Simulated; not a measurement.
# NaBiBr2: one candidate structure, part 2 of 2

Where does NaBiBr2 go from the start given, layered alpha-NaFeO2 type (R-3m, No. 166)?

DFT PBE, scalar-relativistic, plane waves, PAW. Earlier steps stand in the parts before.

## (4) Relaxing cell and atoms


input.yaml reads:

```yaml
crystal:
  lattice:
    - [2.4995281835, 1.4431032696, 5.8697467269]
    - [-2.4995281835, 1.4431032696, 5.8697467269]
    - [0.0, -2.8862065392, 5.8697467269]
  atoms:
    - { symbol: Na, position: [0.0, 0.0, 0.0] }
    - { symbol: Bi, position: [0.5, 0.5, 0.5] }
    - { symbol: Br, position: [0.2431379122, 0.2431379122, 0.2431379122] }
    - { symbol: Br, position: [0.7568620878, 0.7568620878, 0.7568620878] }
basis:
  ecutwfc: 420
kpoints:
  mp_grid: { grid: [12, 12, 12] }
hamiltonian:
  xc: pbe
scf:
  occupations: { method: gaussian, width: 0.1 }
output:
  forces: true
  stress: true
  eigenvalues: true
relax:
  adjacent_minimum: "off"
  f_tol: 0.01
  max_steps: 80
  cell: { stress_tol: 0.05 }
```

On the command line:

```sh
> dft run input.yaml --threads 1 --pin off --max-ram 2560MiB --backend cpu --events-out ev --progress --plain --runs-dir out
```

What it wrote:

```text
Warning: RAYON_NUM_THREADS=1 ignored (pool sized by the plan → 1); use --threads N
Engine: dft, aarch64-unknown-linux-gnu
Pseudopotentials: kind: paw
Pseudopotential: Na, paw, valence charge 9, recommended cutoff 420 eV (normal), Na.paw
Pseudopotential: Bi, paw, valence charge 15, recommended cutoff 420 eV (normal), Bi.paw
Pseudopotential: Br, paw, valence charge 7, recommended cutoff 420 eV (normal), Br.paw
Functional definition: PBE
  parameter kappa = 0.804
  parameter beta = 0.06672455060314922
  exchange = pbe_x(kappa = kappa, mu = beta*pi^2/3)
  correlation = pbe_c(beta = beta)
Crystal: 4 atoms, lattice volume = 127.036 Å³
Basis set: ecut = 420 eV, 2467 PW (Γ), exchange–correlation on 90×90×90 points (8 copies of the dense FFT grid, shifted against one another)
Bands: 23, of which v1, the nominal top of the filled ones, is band 19 counted from 1 (18 counted from 0)
Symmetry: 12 space group operations
Space group: R-3m (ITA 166), of the structure as read, at distance tolerance 5.0e-5 Å
k-points: 189 of 1728
Non-local potential: Na, projectors of the file, l = 0: 3, l = 1: 2, l = 2: 1
Non-local potential: Bi, projectors of the file, l = 0: 2, l = 1: 2, l = 2: 2, l = 3: 2
Non-local potential: Br, projectors of the file, l = 0: 2, l = 1: 2, l = 2: 2
PAW form: soft (Blöchl's): semilocal exchange-correlation on the pseudo side does not see the compensation charge
PAW one-centre angular grid: Na, 110 points (default); XC on 64 Gauss nodes
PAW one-centre angular grid: Bi, 590 points (default); XC on 64 Gauss nodes
PAW one-centre angular grid: Br, 110 points (default); XC on 64 Gauss nodes
Initial density: superposition of atomic densities (neutral atoms: chi_scale 0, normalization atom), corrected by the library's trained network
Initial wavefunctions: pseudopotential atomic-orbital guess
Functional: x = pbe(κ = 0.804, μ = 0.2195149727645171), c = pbe(β = 0.06672455060314922)
SCF iter   1: F=—  HF=-19451.555853 eV  |F-HF|=—  |Δ(HF+E_count)|=         —  Δρ=2.82e-3  dr2=2.35e-2  ethr=1.77e-3  ⟨swp⟩=6.8  Hψ=20662  notcnv=0
preconditioner: auto → Kerker (q_TF=auto, 2.231 Å⁻¹)  [metal: Δε(μ)=0.008 eV  Ē_g=6.844 eV  σ=0.100 eV  W_gap=0.05  n_scr=22 (ndim 8)  ℏωp=13.2 eV  f_vac=0.003  D(μ)=2.41/eV (n_scr^D=14)]
SCF iter   2: F=—  HF=-19451.547448 eV  |F-HF|=—  |Δ(HF+E_count)|=   8.41e-3  Δρ=1.61e-3  dr2=8.31e-3  ethr=6.17e-5  ⟨swp⟩=1.9  Hψ=6998  notcnv=0
SCF iter   3: F=—  HF=-19451.545608 eV  |F-HF|=—  |Δ(HF+E_count)|=   1.84e-3  Δρ=4.85e-4  dr2=5.75e-4  ethr=2.19e-5  ⟨swp⟩=2.0  Hψ=5889  notcnv=0
SCF iter   4: F=—  HF=-19451.545549 eV  |F-HF|=—  |Δ(HF+E_count)|=   5.83e-5  Δρ=2.11e-4  dr2=1.10e-4  ethr=1.51e-6  ⟨swp⟩=2.0  Hψ=7734  notcnv=0
SCF iter   5: F=—  HF=-19451.545564 eV  |F-HF|=—  |Δ(HF+E_count)|=   1.43e-5  Δρ=8.60e-5  dr2=2.35e-5  ethr=2.89e-7  ⟨swp⟩=2.0  Hψ=7696  notcnv=0
SCF iter   6: F=—  HF=-19451.545514 eV  |F-HF|=—  |Δ(HF+E_count)|=   4.96e-5  Δρ=3.63e-5  dr2=5.43e-6  ethr=6.19e-8  ⟨swp⟩=2.0  Hψ=7944  notcnv=0
SCF iter   7: F=—  HF=-19451.545514 eV  |F-HF|=—  |Δ(HF+E_count)|=   3.01e-7  Δρ=1.39e-5  dr2=7.84e-7  ethr=1.43e-8  ⟨swp⟩=2.2  Hψ=6523  notcnv=0
SCF iter   8: F=-19451.545514 eV  HF=-19451.545514 eV  |F-HF|=3.00e-8  |Δ(HF+E_count)|=   2.71e-8  Δρ=4.80e-6  dr2=4.94e-8  ethr=2.63e-10  ⟨swp⟩=4.2  Hψ=19229  notcnv=0
SCF 1 converged in 8 iterations: F = -19451.545514 eV  dr2 = 4.94e-8
relax step   1: F+E_penalty+E_count = -19451.54551448 eV  Δ(F+E_penalty+E_count) = +0.000e0 eV  max|allowed force component| = 1.195e-2 eV/Å  Δτ_max = 0.0000 Å  P = -0.200 GPa  Ω = 127.036 Å³  (8 SCF iters, dr2 threshold 1.00e-7 eV, accepted)
Crystal: 4 atoms, lattice volume = 126.389 Å³
Basis set: ecut = 420 eV, 2443 PW (Γ), exchange–correlation on 90×90×90 points (8 copies of the dense FFT grid, shifted against one another)
Initial density: handed on by an earlier stage of this run
Initial wavefunctions: those handed on with the density
iter 1 solved again at ethr=6.64e-7 eV; its pass at ethr=3.10e-3 eV (dr2=2.52e-4 eV) is discarded
SCF iter   1: F=—  HF=-19451.546360 eV  |F-HF|=—  |Δ(HF+E_count)|=         —  Δρ=2.25e-4  dr2=1.62e-4  ethr=6.64e-7  ⟨swp⟩=3.2  Hψ=24963  notcnv=0
preconditioner: auto → Kerker (q_TF=auto, 2.233 Å⁻¹)  [metal: Δε(μ)=0.003 eV  Ē_g=6.847 eV  σ=0.100 eV  W_gap=0.02  n_scr=22 (ndim 8)  ℏωp=13.2 eV  f_vac=0.003  D(μ)=2.35/eV (n_scr^D=14)]
SCF iter   2: F=—  HF=-19451.546271 eV  |F-HF|=—  |Δ(HF+E_count)|=   8.90e-5  Δρ=1.34e-4  dr2=6.30e-5  ethr=4.26e-7  ⟨swp⟩=1.1  Hψ=4641  notcnv=0
SCF iter   3: F=—  HF=-19451.546248 eV  |F-HF|=—  |Δ(HF+E_count)|=   2.26e-5  Δρ=4.42e-5  dr2=7.73e-6  ethr=1.66e-7  ⟨swp⟩=2.0  Hψ=5674  notcnv=0
SCF iter   4: F=—  HF=-19451.546246 eV  |F-HF|=—  |Δ(HF+E_count)|=   2.30e-6  Δρ=2.21e-5  dr2=1.33e-6  ethr=2.04e-8  ⟨swp⟩=2.0  Hψ=7824  notcnv=0
SCF iter   5: F=—  HF=-19451.546246 eV  |F-HF|=—  |Δ(HF+E_count)|=   2.40e-7  Δρ=6.98e-6  dr2=1.92e-7  ethr=3.51e-9  ⟨swp⟩=2.4  Hψ=7574  notcnv=0
SCF iter   6: F=-19451.546246 eV  HF=-19451.546246 eV  |F-HF|=1.12e-9  |Δ(HF+E_count)|=   1.47e-8  Δρ=2.15e-6  dr2=1.26e-8  ethr=4.49e-10  ⟨swp⟩=6.0  Hψ=18460  notcnv=0
SCF 2 converged in 6 iterations: F = -19451.546246 eV  dr2 = 1.26e-8
relax step   2: F+E_penalty+E_count = -19451.54624583 eV  Δ(F+E_penalty+E_count) = -7.314e-4 eV  max|allowed force component| = 1.012e-2 eV/Å  Δτ_max = 0.0034 Å  P = -0.027 GPa  Ω = 126.389 Å³  energy of the carried Pulay correction = +6.119e-5 eV  (6 SCF iters, dr2 threshold 1.71e-7 eV, accepted)
Crystal: 4 atoms, lattice volume = 126.139 Å³
Basis set: ecut = 420 eV, 2413 PW (Γ), exchange–correlation on 90×90×90 points (8 copies of the dense FFT grid, shifted against one another)
iter 1 solved again at ethr=1.43e-7 eV; its pass at ethr=3.10e-3 eV (dr2=5.43e-5 eV) is discarded
SCF iter   1: F=—  HF=-19451.546449 eV  |F-HF|=—  |Δ(HF+E_count)|=         —  Δρ=1.64e-4  dr2=5.75e-5  ethr=1.43e-7  ⟨swp⟩=3.1  Hψ=24809  notcnv=0
preconditioner: auto → Kerker (q_TF=auto, 2.234 Å⁻¹)  [metal: Δε(μ)=0.002 eV  Ē_g=6.855 eV  σ=0.100 eV  W_gap=0.01  n_scr=22 (ndim 8)  ℏωp=13.2 eV  f_vac=0.003  D(μ)=2.36/eV (n_scr^D=14)]
SCF iter   2: F=—  HF=-19451.546434 eV  |F-HF|=—  |Δ(HF+E_count)|=   1.47e-5  Δρ=8.90e-5  dr2=1.85e-5  ethr=1.43e-7  ⟨swp⟩=1.7  Hψ=5277  notcnv=0
SCF iter   3: F=—  HF=-19451.546430 eV  |F-HF|=—  |Δ(HF+E_count)|=   3.62e-6  Δρ=2.07e-5  dr2=1.52e-6  ethr=4.86e-8  ⟨swp⟩=2.0  Hψ=5667  notcnv=0
SCF iter   4: F=—  HF=-19451.546380 eV  |F-HF|=—  |Δ(HF+E_count)|=   5.07e-5  Δρ=1.29e-5  dr2=3.65e-7  ethr=4.00e-9  ⟨swp⟩=2.0  Hψ=5647  notcnv=0
SCF iter   5: F=—  HF=-19451.546380 eV  |F-HF|=—  |Δ(HF+E_count)|=   9.50e-8  Δρ=3.26e-6  dr2=2.84e-8  ethr=9.59e-10  ⟨swp⟩=2.0  Hψ=7226  notcnv=0
SCF iter   6: F=-19451.546380 eV  HF=-19451.546380 eV  |F-HF|=1.20e-9  |Δ(HF+E_count)|=   6.00e-9  Δρ=8.87e-7  dr2=1.07e-9  ethr=1.69e-11  ⟨swp⟩=5.6  Hψ=18696  notcnv=0
SCF 3 converged in 6 iterations: F = -19451.546380 eV  dr2 = 1.07e-9
relax step   3: F+E_penalty+E_count = -19451.54637975 eV  Δ(F+E_penalty+E_count) = -1.339e-4 eV  max|allowed force component| = 1.540e-3 eV/Å  Δτ_max = 0.0055 Å  P = +0.007 GPa  Ω = 126.139 Å³  energy of the carried Pulay correction = +8.489e-5 eV  (6 SCF iters, dr2 threshold 6.40e-9 eV, accepted)
Initial wavefunctions: pseudopotential atomic-orbital guess (no wavefunctions were taken with the density)
iter 1 solved again at ethr=7.36e-7 eV; its pass at ethr=3.10e-3 eV (dr2=2.80e-4 eV) is discarded
SCF iter   1: F=—  HF=-19451.546341 eV  |F-HF|=—  |Δ(HF+E_count)|=         —  Δρ=6.54e-6  dr2=8.91e-9  ethr=7.36e-7  ⟨swp⟩=3.8  Hψ=33915  notcnv=0
eigensolver tolerance schedule: the retry pair's looser diagonalisation over-reported the residual by 31395.11 of it (diagonalisation noise at an unbounded share of the residual, at the tolerance the schedule requests for it); recorded, not acted on — ethr = c·dr2/N_el stays at c = 1.0e-1
preconditioner: auto → Kerker (q_TF=auto, 2.234 Å⁻¹)  [metal: Δε(μ)=0.001 eV  Ē_g=6.857 eV  σ=0.100 eV  W_gap=0.01  n_scr=22 (ndim 8)  ℏωp=13.2 eV  f_vac=0.004  D(μ)=2.36/eV (n_scr^D=14)]
SCF iter   2: F=—  HF=-19451.546288 eV  |F-HF|=—  |Δ(HF+E_count)|=   5.37e-5  Δρ=4.12e-6  dr2=4.67e-9  ethr=2.35e-11  ⟨swp⟩=3.7  Hψ=12381  notcnv=0
SCF iter   3: F=—  HF=-19451.546288 eV  |F-HF|=—  |Δ(HF+E_count)|=   6.09e-9  Δρ=1.27e-6  dr2=1.20e-9  ethr=1.23e-11  ⟨swp⟩=2.0  Hψ=7977  notcnv=0
SCF iter   4: F=—  HF=-19451.546288 eV  |F-HF|=—  |Δ(HF+E_count)|=  4.07e-10  Δρ=5.88e-7  dr2=3.09e-10  ethr=3.17e-12  ⟨swp⟩=2.1  Hψ=6610  notcnv=0
SCF iter   5: F=-19451.546288 eV  HF=-19451.546288 eV  |F-HF|=1.09e-11  |Δ(HF+E_count)|=  4.37e-11  Δρ=1.04e-7  dr2=3.29e-11  ethr=1.00e-12  ⟨swp⟩=5.0  Hψ=22509  notcnv=0
SCF 4 converged in 5 iterations: F = -19451.546288 eV  dr2 = 3.29e-11
relax step   4: F+E_penalty+E_count = -19451.54628762 eV  Δ(F+E_penalty+E_count) = +9.213e-5 eV  max|allowed force component| = 1.549e-3 eV/Å  Δτ_max = 0.0000 Å  P = +0.008 GPa  Ω = 126.139 Å³  stress off target by 2.17e-2 GPa  SCF on the basis re-selected at this cell (its energy is not comparable with the rows above)  (5 SCF iters)
basis re-selected at this cell: Δ(F+E_penalty+E_count) = +9.213e-5 eV, ΔP = +0.001 GPa vs the last step (what re-selecting the basis moved, of the pressure what is left beyond the Pulay correction that the steps carried, after the strain that the cell walked since its last selection, with what the two solves' SCF thresholds leave and, on support functions, any second-order correction that the steps lacked; it is no measure of the basis error at this ecutwfc). This SCF's stress stands 2.17e-2 GPa from its target on what of the cell is left free (relax.cell.stress_tol is 5.00e-2 GPa) and its largest allowed force component is 1.55e-3 eV/Å (relax.f_tol is 1.00e-2 eV/Å): within both
SCF converged after 5 iterations
Free energy (F): -19451.546288 eV
Harris-Foulkes:  -19451.546288 eV  (|F-HF|=1.09e-11)
Internal energy: -19451.534503 eV  (E = F + TS)
E sigma→0 (E₀):  -19451.540395 eV
Entropy (-TS):   -0.011785 eV (-2.946 meV/atom)
Fermi energy:    5.980278 eV
--- Per-component energies (eV) ---
  E_band       = -405.879433
  E_kinetic    = 686.657074
  E_local      = -3499.319153  (includes V_loc(G=0)·N_el)
  E_nonlocal   = 816.161438
  E_hartree    = 1169.582530
  E_xc         = -717.592096
  E_vxc        = -399.251285  (∫ρ·V_xc dr)
  E_paw        = -15419.599588  (= ΣΔE_a)
  E_vpaw       = -349.292080  (= ΣTr[D̂ρ^β])
  E_aug_tail   = -0.000494  (compensation charges beyond the density's cutoff)
  E_ewald      = -2487.424214
  E_smearing   = -0.011785  (= −TS)
  E_closure    = 0.000000  (closes the sum)
  Σ components = -19451.546288   (vs F -19451.546288, Δ=0.00e0)
--- Forces (eV/Å), atoms counted from 1 ---
  atom   1  Na    -0.00000000    -0.00000000     0.00000000
  atom   2  Bi     0.00000000     0.00000000     0.00000000
  atom   3  Br     0.00000000     0.00000000     0.00154938
  atom   4  Br     0.00000000    -0.00000000    -0.00154938
  max |Σ_I F_I| component: 2.17e-19 eV/Å
--- Stress (GPa, compression-positive) ---
        0.000894       0.000000       0.000000
        0.000000       0.000894       0.000000
        0.000000       0.000000       0.021679
  P = ⅓ Tr σ = 0.0078 GPa (0.078 kbar)
--- Band table (eV; the first three rows and the last of 189) ---
  k-point 0: bands = ["-47.3210", "-19.2416", "-19.2258", "-19.2258", "-17.7452", "-17.7452", "-17.5443", "-17.5443", "-17.4783", "-10.3814", "-9.8584", "-4.7225", "1.4592", "1.6438", "1.6438", "1.6999", "1.6999", "2.7205", "4.6944", "5.8534", "5.8534", "7.7609", "10.6323"]
  k-point 1: bands = ["-47.3210", "-19.2416", "-19.2259", "-19.2259", "-17.7454", "-17.7450", "-17.5445", "-17.5444", "-17.4781", "-10.3653", "-9.8599", "-4.7567", "1.2916", "1.4995", "1.5431", "1.8047", "1.9383", "2.6921", "4.8081", "5.7394", "5.9295", "8.0618", "10.4937"]
  k-point 2: bands = ["-47.3210", "-19.2415", "-19.2262", "-19.2259", "-17.7458", "-17.7444", "-17.5452", "-17.5444", "-17.4776", "-10.3194", "-9.8654", "-4.8509", "1.0776", "1.3146", "1.4406", "1.8838", "2.1573", "2.6152", "5.0692", "5.6768", "6.1404", "8.6884", "10.2559"]
  k-point 188: bands = ["-47.3210", "-19.2417", "-19.2259", "-19.2259", "-17.7452", "-17.7452", "-17.5443", "-17.5443", "-17.4783", "-10.2772", "-9.9687", "-4.7632", "1.5194", "1.5194", "1.7563", "1.7907", "1.7907", "2.3552", "4.8526", "6.0186", "6.0186", "10.3020", "10.3081"]
--- Relaxed structure (3 steps of the walk, 3 accepted, 1 SCFs on fresh bases) ---
  F+E_penalty+E_count = -19451.54628762 eV   max|allowed force component| = 1.549e-3 eV/Å   (the final SCF, on the basis selected at the relaxed cell)
  cell:  # Å, volume = 126.1387 Å³
    - [2.4897054187986116, 1.4374320937462488, 5.874378863496219]
    - [-2.4897054187986116, 1.4374320937462488, 5.874378863496219]
    - [-2.328517942552415e-34, -2.874864187492498, 5.874378863496219]
  atoms:
    - { symbol: Na, position: [1.2314014248880508e-20, 1.2314014248880431e-20, 1.2314014248880913e-20] }
    - { symbol: Bi, position: [0.5000000000000001, 0.5000000000000001, 0.5] }
    - { symbol: Br, position: [0.24325204653526541, 0.24325204653526541, 0.24325204653526541] }
    - { symbol: Br, position: [0.7567479534647346, 0.7567479534647346, 0.7567479534647346] }
```

Wall time 3.5 min (1 thread of Arm Neoverse N1, shared host); peak memory 0.74 GiB.

Step by step:

| step | E - E(step 1) (eV/cell) | largest force component (eV/Å) | pressure (GPa) | volume (Å³) |
| --- | --- | --- | --- | --- |
| 1 | 0.0000 | 0.0120 | -0.20 | 127.04 |
| 2 | -0.0007 | 0.0101 | -0.03 | 126.39 |
| 3 | -0.0009 | 0.0015 | 0.01 | 126.14 |
| 4 | -0.0008 | 0.0015 | 0.01 | 126.14 |

Step 1 is the start. Step 4 repeats the geometry before it on a plane-wave basis chosen anew for that cell, so its energy need not be comparable with the rows above.

Lengths and angles in the start's conventional setting:

|  | before | after | change |
| --- | --- | --- | --- |
| a (Å) | 4.999 | 4.979 | -0.4 % |
| b (Å) | 4.999 | 4.979 | -0.4 % |
| c (Å) | 17.609 | 17.623 | +0.1 % |
| volume (Å³/atom) | 31.76 | 31.53 | -0.7 % |
| shortest distance (Å) | 3.185 | 3.176 | -0.3 % |
| space group (0.01 Å) | R-3m | R-3m | same |

Forces and stress were held to the start's 12 operations: a distortion of lower symmetry was not tested.

## (5) Results

What follows sums up all 2 parts. Changes of volume or cell count from the first structure of part 1.

Formation energies count from the elements, computed with the same settings in runs not shown here.

```
                          quantity                                                                        value
               cell (conventional)  a = 4.979 Å, b = 4.979 Å, c = 17.623 Å, α = 90.00°, β = 90.00°, γ = 120.00°
                       space group                                                               R-3m (No. 166)
                            volume                                                                31.53 Å³/atom
                   gap on the mesh                                                                 none (metal)
formation energy from the elements                                                               -0.553 eV/atom
```

In words: The space group stayed R-3m, and from the first guess the volume went from 27.16 to 31.53 Å³/atom. With -0.55 eV/atom it lies under the elements, which doesn't yet make it stable against other compounds of them. The runs treat Bi without spin-orbit coupling.
